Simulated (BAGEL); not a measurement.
**AlBNH4F (SMILES [NH2][AlH][BH]F) at PBE0/def2-SVPD (density fitting with qzvpp-jkfit)**

Aim: the energy change on altering one bond length of AlBNH4F at PBE0/def2-SVPD (density fitting with qzvpp-jkfit), from 2 runs. 

The results are computed with BAGEL 1.2.2.

4 further runs of the same task are left out: 4 set aside as unsound or not needed. Runs told in other sessions of the task aren't counted.

## Step 1: The system as given

The species is AlBNH4F (8 atoms), meant as a singlet with charge 0. As SMILES, `[NH2][AlH][BH]F`. Geometry: relaxed at PBE0-D4/def2-TZVP. This is one conformer, not always the lowest.

Bond lengths: N1–Al2 1.770 Å, Al2–B3 2.169 Å, B3–F4 1.330 Å, N1–H5 1.008 Å, N1–H6 1.008 Å, Al2–H7 1.590 Å, B3–H8 1.208 Å. Angles: N1–Al2–B3 116.8°, Al2–B3–F4 118.5°, N1–Al2–H7 116.9°, B3–Al2–H7 126.3°, Al2–N1–H5 125.6°, Al2–N1–H6 124.3°, Al2–B3–H8 127.4°, F4–B3–H8 114.1°, H5–N1–H6 110.2°.

## Step 2: The energy at PBE0/def2-SVPD (density fitting with qzvpp-jkfit)

Contents of dft.json:

```json
{ "bagel": [

{
  "title": "molecule",
  "basis": "def2-svpd.json",
  "df_basis": "qzvpp-jkfit",
  "angstrom": true,
  "geometry": [
    { "atom": "N", "xyz": [      -1.034900,       1.238000,       0.178100 ] },
    { "atom": "Al", "xyz": [       0.358400,       0.247200,       0.637000 ] },
    { "atom": "B", "xyz": [       0.824000,      -1.438600,      -0.645900 ] },
    { "atom": "F", "xyz": [       0.022100,      -1.693000,      -1.675500 ] },
    { "atom": "H", "xyz": [      -1.365500,       2.050100,       0.674400 ] },
    { "atom": "H", "xyz": [      -1.614500,       1.063500,      -0.627700 ] },
    { "atom": "H", "xyz": [       1.149400,       0.679500,       1.946200 ] },
    { "atom": "H", "xyz": [       1.753200,      -2.203800,      -0.542400 ] }
  ]
},

{ "title": "ks", "xc_func": "pbe0" },

{ "title": "print", "file": "orbitals.molden", "orbitals": true }

]}
```

The basis set def2-SVPD is read from a file made from the Basis Set Exchange's data (not shown).

Command:

```console
BAGEL_NUM_THREADS=1 BAGEL dft.json > dft.out
```

Log:

```text
* using 1 threads per process

  ===============================================================
  ===============================================================

  *** Geometry ***

  { "atom" : "N", "xyz" : [     -1.955678,      2.339481,      0.336560 ] },
  { "atom" : "Al", "xyz" : [      0.677278,      0.467140,      1.203756 ] },
  { "atom" : "B", "xyz" : [      1.557134,     -2.718560,     -1.220574 ] },
  { "atom" : "F", "xyz" : [      0.041763,     -3.199306,     -3.166236 ] },
  { "atom" : "H", "xyz" : [     -2.580421,      3.874128,      1.274431 ] },
  { "atom" : "H", "xyz" : [     -3.050963,      2.009724,     -1.186181 ] },
  { "atom" : "H", "xyz" : [      2.172051,      1.284069,      3.677785 ] },
  { "atom" : "H", "xyz" : [      3.313068,     -4.164578,     -1.024987 ] },

  Number of auxiliary basis functions:      429

  Since a DF basis is specified, we compute 2- and 3-index integrals:
    o Being stored without compression. Storage requirement is 0.049 GB

  Number of basis functions:      119
  Number of electrons      :       38

    * METHOD: MOLECULE                             0.17

  *** Kohn-Sham DFT ***

    * Removing 13260 points whose weight is below 1.00e-10
    * Grid points: 105988

  === Nuclear Repulsion ===
   128.7017804164

       - DIIS with orbital gradients will be used.

  === KS iteration (pbe0 / def2-svpd.json) ===
      0       -400.64976977          0.08777939           0.36
      1       -375.59202308          0.13030991           0.37
      2       -400.51556223          0.10653803           0.36
      3       -421.00925342          0.04967643           0.37
      4       -420.94797878          0.05419859           0.38
      5       -423.76202082          0.00844852           0.36
      6       -423.79492955          0.00611538           0.37
      7       -423.81494790          0.00184064           0.37
      8       -423.81725227          0.00040195           0.35
      9       -423.81729409          0.00036279           0.35
     10       -423.81736320          0.00002605           0.37
     11       -423.81736366          0.00000528           0.37
     12       -423.81736367          0.00000146           0.37
     13       -423.81736368          0.00000035           0.37
     14       -423.81736368          0.00000027           0.36
     15       -423.81736368          0.00000004           0.36
     16       -423.81736368          0.00000002           0.37
     17       -423.81736368          0.00000000           0.37
    * SCF iteration converged.

    * Permanent dipole moment:
           (    0.193393,    -0.262431,    -0.049546) a.u.

    * METHOD: KS                                   6.95

    * METHOD: PRINT                                0.02

  ===============================================================
```

It took 7.5 s on 1 thread of Arm Neoverse V2, shared host; peak memory 0.56 GiB.

## Step 3: The distorted shape, same level

Contents of dft.json:

```json
{ "bagel": [

{
  "title": "molecule",
  "basis": "def2-svpd.json",
  "df_basis": "qzvpp-jkfit",
  "angstrom": "true",
  "geometry": [
    { "atom": "N", "xyz": [   -1.778266,    1.850165,    0.095299 ] },
    { "atom": "Al", "xyz": [   -0.384966,    0.859365,    0.554199 ] },
    { "atom": "B", "xyz": [    0.080634,   -0.826435,   -0.728701 ] },
    { "atom": "F", "xyz": [   -0.721266,   -1.080835,   -1.758301 ] },
    { "atom": "H", "xyz": [   -2.108866,    2.662265,    0.591599 ] },
    { "atom": "H", "xyz": [   -2.357866,    1.675665,   -0.710501 ] },
    { "atom": "H", "xyz": [    0.406034,    1.291665,    1.863399 ] },
    { "atom": "H", "xyz": [    1.753200,   -2.203800,   -0.542400 ] }
  ]
},
{
  "title": "ks",
  "xc_func": "pbe0"
},
{
  "title": "print",
  "file": "orbitals.molden",
  "orbitals": "true"
}

]}
```

The basis set def2-SVPD is read from a file made from the Basis Set Exchange's data (not shown).

Command:

```console
BAGEL_NUM_THREADS=1 BAGEL dft.json > dft.out
```

Log:

```text
* using 1 threads per process

  ===============================================================
  ===============================================================

  *** Geometry ***

  { "atom" : "N", "xyz" : [     -3.360436,      3.496305,      0.180089 ] },
  { "atom" : "Al", "xyz" : [     -0.727480,      1.623964,      1.047284 ] },
  { "atom" : "B", "xyz" : [      0.152376,     -1.561736,     -1.377045 ] },
  { "atom" : "F", "xyz" : [     -1.362995,     -2.042482,     -3.322707 ] },
  { "atom" : "H", "xyz" : [     -3.985179,      5.030952,      1.117960 ] },
  { "atom" : "H", "xyz" : [     -4.455721,      3.166548,     -1.342652 ] },
  { "atom" : "H", "xyz" : [      0.767293,      2.440893,      3.521314 ] },
  { "atom" : "H", "xyz" : [      3.313068,     -4.164578,     -1.024987 ] },

  Number of auxiliary basis functions:      429

  Since a DF basis is specified, we compute 2- and 3-index integrals:
    o Being stored without compression. Storage requirement is 0.049 GB

  Number of basis functions:      119
  Number of electrons      :       38

    * METHOD: MOLECULE                             0.17

  *** Kohn-Sham DFT ***

    * Removing 12516 points whose weight is below 1.00e-10
    * Grid points: 106732

  === Nuclear Repulsion ===
   126.4171400366

       - DIIS with orbital gradients will be used.

  === KS iteration (pbe0 / def2-svpd.json) ===
      0       -400.86702645          0.08687263           0.36
      1       -371.63795921          0.10709521           0.37
      2       -400.75422235          0.10566646           0.37
      3       -419.45144880          0.05538780           0.36
      4       -421.00221666          0.04876980           0.36
      5       -421.05847665          0.04670082           0.36
      6       -423.11166352          0.02723233           0.36
      7       -422.90554230          0.03723662           0.36
      8       -423.67096324          0.00866176           0.36
      9       -423.69732998          0.00489770           0.36
     10       -423.71187135          0.00057959           0.37
     11       -423.71202399          0.00031649           0.36
     12       -423.71211793          0.00010381           0.36
     13       -423.71212715          0.00001009           0.36
     14       -423.71212724          0.00000385           0.36
     15       -423.71212725          0.00000280           0.36
     16       -423.71212725          0.00000096           0.36
     17       -423.71212725          0.00000038           0.36
     18       -423.71212725          0.00000016           0.36
     19       -423.71212725          0.00000009           0.36
     20       -423.71212725          0.00000001           0.36
     21       -423.71212725          0.00000001           0.36
     22       -423.71212725          0.00000001           0.37
    * SCF iteration converged.

    * Permanent dipole moment:
           (    0.928244,    -0.976306,    -0.076678) a.u.

    * METHOD: KS                                   8.71

    * METHOD: PRINT                                0.02

  ===============================================================
```

Wall time 9.3 s (1 thread of Arm Neoverse V2, shared host); peak memory 0.57 GiB.

## Step 4: Outcome

At PBE0/def2-SVPD (density fitting with qzvpp-jkfit):

| quantity | value |
| --- | --- |
| first shape: total energy | -423.81736 Eh |
| first shape: dipole moment | 0.84 D |
| first shape: HOMO energy | -7.28 eV |
| first shape: LUMO energy | -2.17 eV |
| first shape: HOMO–LUMO gap | 5.12 eV |
| distorted shape: total energy | -423.71213 Eh |
| distorted shape: dipole moment | 3.43 D |
| distorted shape: HOMO energy | -6.64 eV |
| distorted shape: LUMO energy | -2.64 eV |
| distorted shape: HOMO–LUMO gap | 3.99 eV |
| energy change with the B3–H8 bond stretched from 1.208 to 2.175 Å | 2.864 eV |

With the B3–H8 bond stretched from 1.208 to 2.175 Å the energy rises by 2.86 eV (276 kJ/mol). The first shape isn't relaxed at this level, so the change isn't measured from a minimum. A restricted reference can't describe the breaking bond well at this length.
